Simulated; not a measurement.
**Na2CrGaC6N6: what a guessed cell relaxes into**

Where does this trial cell of Na2CrGaC6N6 go when cell and atoms are let free?

Program: an electronic-structure code. Level of theory: DFT PBE, scalar-relativistic, plane waves, PAW. These are calculated values, not measurements.

## Step 1: Starting point

It takes space group Fm-3m (No. 225, cubic). Conventional cell: a = 10.192 Å, b = 10.192 Å, c = 10.192 Å, α = 90.00°, β = 90.00°, γ = 90.00°. Na (site symmetry -43m) is surrounded by 12 N at 3.64 Å and 12 C at 3.66 Å. Around Cr (site symmetry m-3m) lie 6 N at 2.03 Å. Ga (site symmetry m-3m) is surrounded by 6 C at 1.90 Å. C (site symmetry 4mm) has 1 N at 1.17 Å as nearest neighbours. N (site symmetry 4mm) is surrounded by 1 C at 1.17 Å.

Structure file:

```xyz
16
Lattice="0.0000 5.0960 5.0960 5.0960 0.0000 5.0960 5.0960 5.0960 0.0000" Properties=species:S:1:pos:R:3 pbc="T T T"
Na    2.5480    2.5480    2.5480
Na    7.6440    7.6440    7.6440
Cr    5.0960    5.0960    5.0960
Ga    0.0000    0.0000    0.0000
C     1.8960    5.0960    5.0960
C     5.0960    1.8960    5.0960
C     5.0960    5.0960    1.8960
C     8.2960    5.0960    5.0960
C     5.0960    8.2960    5.0960
C     5.0960    5.0960    8.2960
N     3.0660    5.0960    5.0960
N     5.0960    3.0660    5.0960
N     5.0960    5.0960    3.0660
N     7.1260    5.0960    5.0960
N     5.0960    7.1260    5.0960
N     5.0960    5.0960    7.1260
```

The cell is invented: cyanide-bridged rock-salt net of two metals, 2 guest cations a cell (Fm-3m, No. 225). The dimensions are guesses.

## Step 2: A first look at the guess

File input.yaml:

```yaml
crystal:
  lattice:
    - [0.0, 5.096, 5.096]
    - [5.096, 0.0, 5.096]
    - [5.096, 5.096, 0.0]
  atoms:
    - { symbol: Na, position: [0.25, 0.25, 0.25] }
    - { symbol: Na, position: [0.75, 0.75, 0.75] }
    - { symbol: Cr, position: [0.5, 0.5, 0.5], spin: 3.0 }
    - { symbol: Ga, position: [0.0, 0.0, 0.0] }
    - { symbol: C, position: [0.81397174, 0.18602826, 0.18602826] }
    - { symbol: C, position: [0.18602826, 0.81397174, 0.18602826] }
    - { symbol: C, position: [0.18602826, 0.18602826, 0.81397174] }
    - { symbol: C, position: [0.18602826, 0.81397174, 0.81397174] }
    - { symbol: C, position: [0.81397174, 0.18602826, 0.81397174] }
    - { symbol: C, position: [0.81397174, 0.81397174, 0.18602826] }
    - { symbol: "N", position: [0.69917582, 0.30082418, 0.30082418] }
    - { symbol: "N", position: [0.30082418, 0.69917582, 0.30082418] }
    - { symbol: "N", position: [0.30082418, 0.30082418, 0.69917582] }
    - { symbol: "N", position: [0.30082418, 0.69917582, 0.69917582] }
    - { symbol: "N", position: [0.69917582, 0.30082418, 0.69917582] }
    - { symbol: "N", position: [0.69917582, 0.69917582, 0.30082418] }
basis:
  ecutwfc: 420
kpoints:
  mp_grid: { grid: [4, 4, 4] }
hamiltonian:
  xc: pbe
scf:
  occupations: { method: gaussian, width: 0.1 }
  lower_state_search: "off"
output:
  forces: true
  stress: true
  eigenvalues: true
  populations: true
magnetization:
  spin_polarized: true
```

Run with:

```bash
> dft run input.yaml --threads 1 --pin off --max-ram 2560MiB --backend cpu --events-out ev --progress --plain --runs-dir out
```

Log:

```text
Warning: RAYON_NUM_THREADS=1 ignored (pool sized by the plan → 1); use --threads N
Engine: dft, aarch64-unknown-linux-gnu
Pseudopotentials: kind: paw
Pseudopotential: Na, paw, valence charge 9, recommended cutoff 420 eV (normal), Na.paw
Pseudopotential: Cr, paw, valence charge 14, recommended cutoff 420 eV (normal), Cr.paw
Pseudopotential: Ga, paw, valence charge 13, recommended cutoff 420 eV (normal), Ga.paw
Pseudopotential: C, paw, valence charge 4, recommended cutoff 420 eV (normal), C.paw
Pseudopotential: N, paw, valence charge 5, recommended cutoff 420 eV (normal), N.paw
Functional definition: PBE
  parameter kappa = 0.804
  parameter beta = 0.06672455060314922
  exchange = pbe_x(kappa = kappa, mu = beta*pi^2/3)
  correlation = pbe_c(beta = beta)
Crystal: 16 atoms, lattice volume = 264.678 Å³
Basis set: ecut = 420 eV, 5065 PW (Γ), exchange–correlation on 100×100×100 points (8 copies of the dense FFT grid, shifted against one another)
Bands: 67, of which v1, the nominal top of the filled ones, is band 50 counted from 1 (49 counted from 0)
Symmetry: 48 space group operations
Space group: Fm-3m (ITA 225), of the structure as read, at distance tolerance 6.4e-5 Å
Magnetic group: BNS 225.116 (UNI 1618), of the structure as read, at distance tolerance 6.4e-5 Å
k-points: 8 of 64
Non-local potential: Na, projectors of the file, l = 0: 3, l = 1: 2, l = 2: 1
Non-local potential: Cr, projectors of the file, l = 0: 3, l = 1: 2, l = 2: 3, l = 3: 1
Non-local potential: Ga, projectors of the file, l = 0: 2, l = 1: 2, l = 2: 3, l = 3: 1
Non-local potential: C, projectors of the file, l = 0: 2, l = 1: 2, l = 2: 1
Non-local potential: N, projectors of the file, l = 0: 2, l = 1: 2, l = 2: 1
PAW form: soft (Blöchl's): semilocal exchange-correlation on the pseudo side does not see the compensation charge
PAW one-centre angular grid: Na, 110 points (default); XC on 64 Gauss nodes
PAW one-centre angular grid: Cr, 590 points (default); XC on 64 Gauss nodes
PAW one-centre angular grid: Ga, 590 points (default); XC on 64 Gauss nodes
PAW one-centre angular grid: C, 110 points (default); XC on 64 Gauss nodes
PAW one-centre angular grid: N, 110 points (default); XC on 64 Gauss nodes
Initial density: superposition of atomic densities (chi_scale 0.1, normalization cell, long waves kept (reshape's long-wave potential 0.09 eV rms))
Starting moments: Σ|m| = 3 μB on 1 of 16 sites
Initial wavefunctions: pseudopotential atomic-orbital guess
Functional: x = pbe(κ = 0.804, μ = 0.2195149727645171), c = pbe(β = 0.06672455060314922)
SCF iter   1: F=—  HF=-13945.669233 eV  |F-HF|=—  |Δ(HF+E_count)|=         —  Δρ=6.40e-2 (↑6.40e-2 ↓5.13e-2)  dr2=3.60e1  dr2_m=9.89e-1  M=1.015 μB ∫|m|=2.298 μB  β_m=0.30  ethr=3.10e-3  ⟨swp⟩=6.1  Hψ=4414  notcnv=0
preconditioner: auto → Kerker (q_TF=auto, 2.316 Å⁻¹)  [metal: Δε(μ)=0.098 eV  Ē_g=9.398 eV  σ=0.100 eV  W_gap=0.46  n_scr=58 (ndim 8)  ℏωp=16.6 eV  f_vac=0.047  D(μ)=2.08/eV (n_scr^D=8)]
spin=Collinear: Kerker preconditioning applied to the charge; magnetization (m = ρ↑ − ρ↓) channel mixes plain (no charge-response kernel on spin).
SCF iter   2: F=—  HF=-13941.313932 eV  |F-HF|=—  |Δ(HF+E_count)|=    4.36e0  Δρ=4.58e-2 (↑3.51e-2 ↓4.58e-2)  dr2=1.32e1  dr2_m=8.60e-1  M=1.000 μB ∫|m|=2.136 μB  β_m=0.30  ethr=3.10e-3  ⟨swp⟩=2.9  Hψ=2166  notcnv=0  defer=172
Mixer restart at iter 2: flushing history
preconditioner: auto → Resta (q_TF=auto, 2.316 Å⁻¹)  ε∞=3.8  [insulator: Δε(μ)=0.113 eV  Ē_g=10.905 eV  σ=0.100 eV  W_gap=0.52  n_scr=58 (ndim 8)  ℏωp=18.1 eV  f_vac=0.050  D(μ)=3.30/eV (n_scr^D=14)  ε∞_Penn≈3.8]
spin=Collinear: Resta preconditioning applied to the charge; magnetization (m = ρ↑ − ρ↓) channel mixes plain (no charge-response kernel on spin).
spin-set hold released at iteration 2 (the charge has settled, or the pull on large starting moments outlasts its swing): the magnetisation degrees of freedom join the quasi-Newton model from the next iteration; the mixer history was flushed
SCF iter   3: F=—  HF=-13938.911312 eV  |F-HF|=—  |Δ(HF+E_count)|=    2.40e0  Δρ=3.04e-2 (↑3.04e-2 ↓2.42e-2)  dr2=6.51e0  dr2_m=4.55e-1  M=1.013 μB ∫|m|=2.223 μB  β_m=0.46  ethr=3.10e-3  ⟨swp⟩=2.6  Hψ=2116  notcnv=0  defer=173
SCF iter   4: F=—  HF=-13938.116562 eV  |F-HF|=—  |Δ(HF+E_count)|=   7.95e-1  Δρ=3.41e-2 (↑1.56e-2 ↓3.41e-2)  dr2=8.55e0  dr2_m=2.92e-1  M=1.000 μB ∫|m|=1.682 μB  β_m=0.45  ethr=3.10e-3  ⟨swp⟩=3.3  Hψ=2468  notcnv=0  defer=165
SCF iter   5: F=—  HF=-13937.087357 eV  |F-HF|=—  |Δ(HF+E_count)|=    1.03e0  Δρ=6.62e-3 (↑6.62e-3 ↓5.29e-3)  dr2=2.65e-1  dr2_m=2.68e-2  M=1.038 μB ∫|m|=1.803 μB  β_m=0.48  ethr=3.10e-3  ⟨swp⟩=3.0  Hψ=2140  notcnv=0  defer=175
SCF iter   6: F=—  HF=-13937.083563 eV  |F-HF|=—  |Δ(HF+E_count)|=   3.79e-3  Δρ=3.15e-3 (↑2.46e-3 ↓3.15e-3)  dr2=9.63e-2  dr2_m=7.86e-3  M=1.032 μB ∫|m|=1.727 μB  β_m=0.59  ethr=2.68e-4  ⟨swp⟩=2.2  Hψ=1400  notcnv=0  defer=169
SCF iter   7: F=—  HF=-13937.105355 eV  |F-HF|=—  |Δ(HF+E_count)|=   2.18e-2  Δρ=1.29e-3 (↑1.29e-3 ↓7.28e-4)  dr2=1.21e-2  dr2_m=9.67e-4  M=1.032 μB ∫|m|=1.688 μB  β_m=0.79  ethr=9.72e-5  ⟨swp⟩=2.2  Hψ=1515  notcnv=0  defer=161
SCF iter   8: F=—  HF=-13937.114773 eV  |F-HF|=—  |Δ(HF+E_count)|=   9.42e-3  Δρ=3.79e-4 (↑3.64e-4 ↓3.79e-4)  dr2=1.78e-3  dr2_m=2.74e-5  M=1.031 μB ∫|m|=1.654 μB  β_m=0.72  ethr=1.22e-5  ⟨swp⟩=2.0  Hψ=1488  notcnv=0  defer=161
SCF iter   9: F=—  HF=-13937.115025 eV  |F-HF|=—  |Δ(HF+E_count)|=   2.52e-4  Δρ=2.76e-4 (↑2.76e-4 ↓2.33e-4)  dr2=1.13e-3  dr2_m=2.46e-6  M=1.031 μB ∫|m|=1.645 μB  β_m=0.71  ethr=1.80e-6  ⟨swp⟩=2.0  Hψ=1419  notcnv=0  defer=161
SCF iter  10: F=—  HF=-13937.114943 eV  |F-HF|=—  |Δ(HF+E_count)|=   8.21e-5  Δρ=7.64e-5 (↑7.64e-5 ↓6.54e-5)  dr2=8.23e-5  dr2_m=5.03e-7  M=1.031 μB ∫|m|=1.648 μB  β_m=0.81  ethr=1.14e-6  ⟨swp⟩=2.0  Hψ=1420  notcnv=0  defer=161
SCF iter  11: F=—  HF=-13937.114929 eV  |F-HF|=—  |Δ(HF+E_count)|=   1.40e-5  Δρ=4.84e-5 (↑3.70e-5 ↓4.84e-5)  dr2=2.82e-5  dr2_m=1.66e-7  M=1.031 μB ∫|m|=1.650 μB  β_m=0.83  ethr=8.31e-8  ⟨swp⟩=2.0  Hψ=1721  notcnv=0  defer=161
SCF iter  12: F=—  HF=-13937.114929 eV  |F-HF|=—  |Δ(HF+E_count)|=   8.02e-8  Δρ=2.53e-5 (↑2.53e-5 ↓1.90e-5)  dr2=5.67e-6  dr2_m=4.40e-8  M=1.031 μB ∫|m|=1.649 μB  β_m=0.72  ethr=2.84e-8  ⟨swp⟩=2.3  Hψ=1256  notcnv=0  defer=161
SCF iter  13: F=—  HF=-13937.114928 eV  |F-HF|=—  |Δ(HF+E_count)|=   4.15e-7  Δρ=7.21e-6 (↑3.26e-6 ↓7.21e-6)  dr2=3.42e-7  dr2_m=1.52e-8  M=1.031 μB ∫|m|=1.650 μB  β_m=0.80  ethr=5.73e-9  ⟨swp⟩=2.0  Hψ=1210  notcnv=0  defer=161
SCF iter  14: F=—  HF=-13937.114929 eV  |F-HF|=—  |Δ(HF+E_count)|=   1.02e-7  Δρ=4.58e-6 (↑4.58e-6 ↓2.46e-6)  dr2=1.37e-7  dr2_m=3.60e-9  M=1.031 μB ∫|m|=1.650 μB  β_m=0.75  ethr=1.01e-10  ⟨swp⟩=11.6  Hψ=5369  notcnv=0
SCF iter  15: F=-13937.114928 eV  HF=-13937.114929 eV  |F-HF|=1.48e-8  |Δ(HF+E_count)|=   1.08e-8  Δρ=1.70e-6 (↑1.70e-6 ↓1.44e-6)  dr2=2.80e-8  dr2_m=9.39e-10  M=1.031 μB ∫|m|=1.650 μB  ethr=1.01e-10  ⟨swp⟩=3.0  Hψ=2732  notcnv=0
SCF 1 converged in 15 iterations: F = -13937.114928 eV  dr2 = 2.80e-8
SCF converged after 15 iterations
Magnetization: 1.0310 μB (50.0155 up, 48.9845 down)
Absolute magnetization: 1.6499 μB (∫|ρ↑−ρ↓|, with the PAW one-centre terms)
Spin contamination: 0.1080 ħ² per cell (⟨S²⟩ above its minimum at these occupations)
Per-site moments (μB) at R_I (Å): [(-0.0027615113201461955, 1.5016887887067536), (-0.00276151132014623, 1.5016887887067536), (1.0542868753868333, 0.8373749824440001), (-0.004911648865674138, 0.7821000106919997), (0.0015478360970976287, 0.4826250068639999), (0.001547836097097631, 0.4826250068639999), (0.0015478360970975988, 0.4826250068639999), (0.0015478360970976512, 0.4826250068640002), (0.0015478360970975923, 0.4826250068640002), (0.0015478360970976298, 0.4826250068640002), (-0.013980173620791648, 0.4826250068639999), (-0.013980173620791616, 0.4826250068639999), (-0.013980173620791684, 0.4826250068639999), (-0.013980173620791675, 0.4826250068640002), (-0.013980173620791637, 0.4826250068640002), (-0.01398017362079165, 0.4826250068640002)]
Free energy (F): -13937.114928 eV
Harris-Foulkes:  -13937.114929 eV  (|F-HF|=1.48e-8)
Internal energy: -13937.101308 eV  (E = F + TS)
E sigma→0 (E₀):  -13937.108118 eV
Entropy (-TS):   -0.013621 eV (-0.851 meV/atom)
Fermi energy:    4.894781 eV
--- Per-component energies (eV) ---
  E_band       = -1180.110282
  E_kinetic    = 2004.443234
  E_local      = -11368.065321  (includes V_loc(G=0)·N_el)
  E_nonlocal   = 1197.366909
  E_hartree    = 4507.289557
  E_xc         = -923.598076
  E_vxc        = -1134.540433  (∫ρ·V_xc dr)
  E_paw        = -5075.550599  (= ΣΔE_a)
  E_vpaw       = -893.897066  (= ΣTr[D̂ρ^β])
  E_aug_tail   = 0.000826  (compensation charges beyond the density's cutoff)
  E_ewald      = -4278.987837
  E_smearing   = -0.013621  (= −TS)
  E_closure    = -0.000000  (closes the sum)
  Σ components = -13937.114928   (vs F -13937.114928, Δ=0.00e0)
--- Forces (eV/Å), atoms counted from 1 ---
  atom   1  Na     0.00000000    -0.00000000     0.00000000
  atom   2  Na    -0.00000000     0.00000000    -0.00000000
  atom   3  Cr     0.00000000    -0.00000000    -0.00000000
  atom   4  Ga     0.00000000    -0.00000000    -0.00000000
  atom   5  C      2.65198017    -0.00000000    -0.00000000
  atom   6  C      0.00000000     2.65198017     0.00000000
  atom   7  C      0.00000000     0.00000000     2.65198017
  atom   8  C     -2.65198017     0.00000000    -0.00000000
  atom   9  C      0.00000000    -2.65198017    -0.00000000
  atom  10  C      0.00000000     0.00000000    -2.65198017
  atom  11  N      2.14592999    -0.00000000     0.00000000
  atom  12  N      0.00000000     2.14592999     0.00000000
  atom  13  N      0.00000000    -0.00000000     2.14592999
  atom  14  N     -2.14592999     0.00000000     0.00000000
  atom  15  N     -0.00000000    -2.14592999     0.00000000
  atom  16  N      0.00000000    -0.00000000    -2.14592999
  max |Σ_I F_I| component: 1.78e-15 eV/Å
--- Stress (GPa, compression-positive) ---
        8.533671      -0.000000      -0.000000
        0.000000       8.533671      -0.000000
       -0.000000      -0.000000       8.533671
  P = ⅓ Tr σ = 8.5337 GPa (85.337 kbar)
--- Band table (eV; the first three rows and the last of 16) ---
  k-point 0 ↑: bands = ["-67.6460", "-50.3461", "-50.3461", "-39.0088", "-39.0088", "-39.0088", "-22.2452", "-22.2452", "-22.2452", "-22.2449", "-22.2449", "-22.2449", "-14.9368", "-14.6215", "-14.6215", "-14.6215", "-14.5449", "-14.5449", "-10.6945", "-10.6945", "-10.2132", "-10.2132", "-10.2132", "-7.9405", "-4.4314", "-4.4314", "-4.4314", "-4.2603", "-3.2766", "-3.2766", "-1.9526", "-1.9526", "-1.9526", "-1.7209", "-1.7209", "-1.7209", "-0.6139", "-0.6139", "-0.6139", "-0.5407", "-0.5407", "-0.5407", "0.0246", "0.0246", "0.0246", "1.5612", "1.5612", "3.3562", "3.3562", "3.3562", "4.7359", "6.2870", "6.6429", "6.6429", "6.6429", "7.0090", "7.0090", "7.3991", "7.3991", "7.3991", "8.1211", "8.1211", "8.1211", "9.6257", "9.6257", "9.6257", "9.9975"]
  k-point 1 ↑: bands = ["-67.6460", "-50.3461", "-50.3461", "-39.0088", "-39.0088", "-39.0088", "-22.2452", "-22.2452", "-22.2452", "-22.2450", "-22.2450", "-22.2450", "-14.8948", "-14.6693", "-14.6107", "-14.6107", "-14.5565", "-14.5565", "-10.6949", "-10.6949", "-10.2132", "-10.2132", "-10.2132", "-7.8734", "-5.0092", "-4.3971", "-4.3971", "-3.5786", "-3.2185", "-3.2185", "-2.2707", "-2.0619", "-2.0619", "-1.6789", "-1.6789", "-1.4841", "-0.8461", "-0.8461", "-0.7352", "-0.5302", "-0.4870", "-0.4870", "-0.0805", "0.0158", "0.0158", "1.6610", "1.6610", "3.5808", "3.5932", "3.5932", "5.1202", "6.2029", "6.3865", "6.3865", "6.4437", "6.9458", "6.9458", "7.6040", "7.6709", "7.6709", "8.1841", "8.1841", "8.3249", "9.0573", "9.4862", "9.4862", "9.5685"]
  k-point 2 ↑: bands = ["-67.6460", "-50.3461", "-50.3461", "-39.0088", "-39.0088", "-39.0088", "-22.2451", "-22.2451", "-22.2451", "-22.2451", "-22.2451", "-22.2451", "-14.8097", "-14.7599", "-14.5844", "-14.5844", "-14.5834", "-14.5834", "-10.6953", "-10.6953", "-10.2131", "-10.2131", "-10.2131", "-7.8003", "-5.2889", "-4.3621", "-4.3621", "-3.1368", "-3.1368", "-2.9964", "-2.7088", "-2.2542", "-2.2542", "-1.3641", "-1.3641", "-1.2825", "-1.2825", "-1.1914", "-1.0614", "-0.3968", "-0.3968", "-0.3170", "-0.3141", "-0.0309", "-0.0309", "1.7633", "1.7633", "3.8394", "3.8530", "3.8530", "5.8444", "5.9294", "6.0957", "6.1276", "6.1276", "6.8946", "6.8946", "7.8207", "7.9584", "7.9584", "8.3378", "8.3378", "8.6112", "8.8349", "8.9759", "8.9759", "9.0805"]
  k-point 7 ↓: bands = ["-66.3946", "-50.3467", "-50.3467", "-37.7830", "-37.7830", "-37.7830", "-22.2461", "-22.2461", "-22.2459", "-22.2459", "-22.2457", "-22.2457", "-14.7975", "-14.7478", "-14.6387", "-14.6387", "-14.5811", "-14.5809", "-10.7033", "-10.6997", "-10.2223", "-10.2223", "-10.2221", "-7.8235", "-5.0182", "-4.3042", "-4.3042", "-3.9917", "-3.1870", "-2.7108", "-2.4197", "-2.4197", "-2.3558", "-1.5580", "-1.5580", "-1.1802", "-0.9969", "-0.8697", "-0.8697", "-0.7250", "-0.4206", "-0.4206", "-0.2860", "0.0256", "0.0256", "1.5399", "1.7019", "4.6734", "4.6734", "5.2082", "6.3724", "6.3724", "6.5203", "6.5203", "6.5358", "7.3634", "7.3664", "7.5891", "7.6322", "7.6322", "7.6985", "7.7803", "8.3758", "8.3758", "8.3792", "9.3783", "9.3783"]
--- Löwdin populations: 16 sites ---
  site symbol       q [e]    m [muB]
     0     Na      8.1033    -0.0032
     1     Na      8.1033    -0.0032
     2     Cr     13.3446     1.2937
     3     Ga     12.5963    -0.0055
     4      C      4.1451    -0.0018
     5      C      4.1451    -0.0018
     6      C      4.1451    -0.0018
     7      C      4.1451    -0.0018
     8      C      4.1451    -0.0018
     9      C      4.1451    -0.0018
    10      N      5.2312    -0.0389
    11      N      5.2312    -0.0389
    12      N      5.2312    -0.0389
    13      N      5.2312    -0.0389
    14      N      5.2312    -0.0389
    15      N      5.2312    -0.0389
  spilling = 0.006006 (of n_electrons = 99.000000)
```

Run time: 55 s. Hardware: 1 thread of Arm Neoverse N1, shared host; peak memory 0.75 GiB.

By site:

```
atom  moment in the atom's sphere (μB)  Löwdin electrons
 Na1                              0.00              8.10
 Na2                              0.00              8.10
 Cr3                              1.05             13.34
 Ga4                              0.00             12.60
  C5                              0.00              4.15
  C6                              0.00              4.15
  C7                              0.00              4.15
  C8                              0.00              4.15
  C9                              0.00              4.15
 C10                              0.00              4.15
 N11                             -0.01              5.23
 N12                             -0.01              5.23
 N13                             -0.01              5.23
 N14                             -0.01              5.23
 N15                             -0.01              5.23
 N16                             -0.01              5.23
```

The Löwdin counts miss 0.59 of the 99 electrons, which the atomic orbitals do not span, so they are no charges.

From the probe: pressure 8.5 GPa, largest force 2.65 eV/Å, gap on this mesh none (metal). A cheap, loose relaxation comes first.

[end of part 1 of 3]
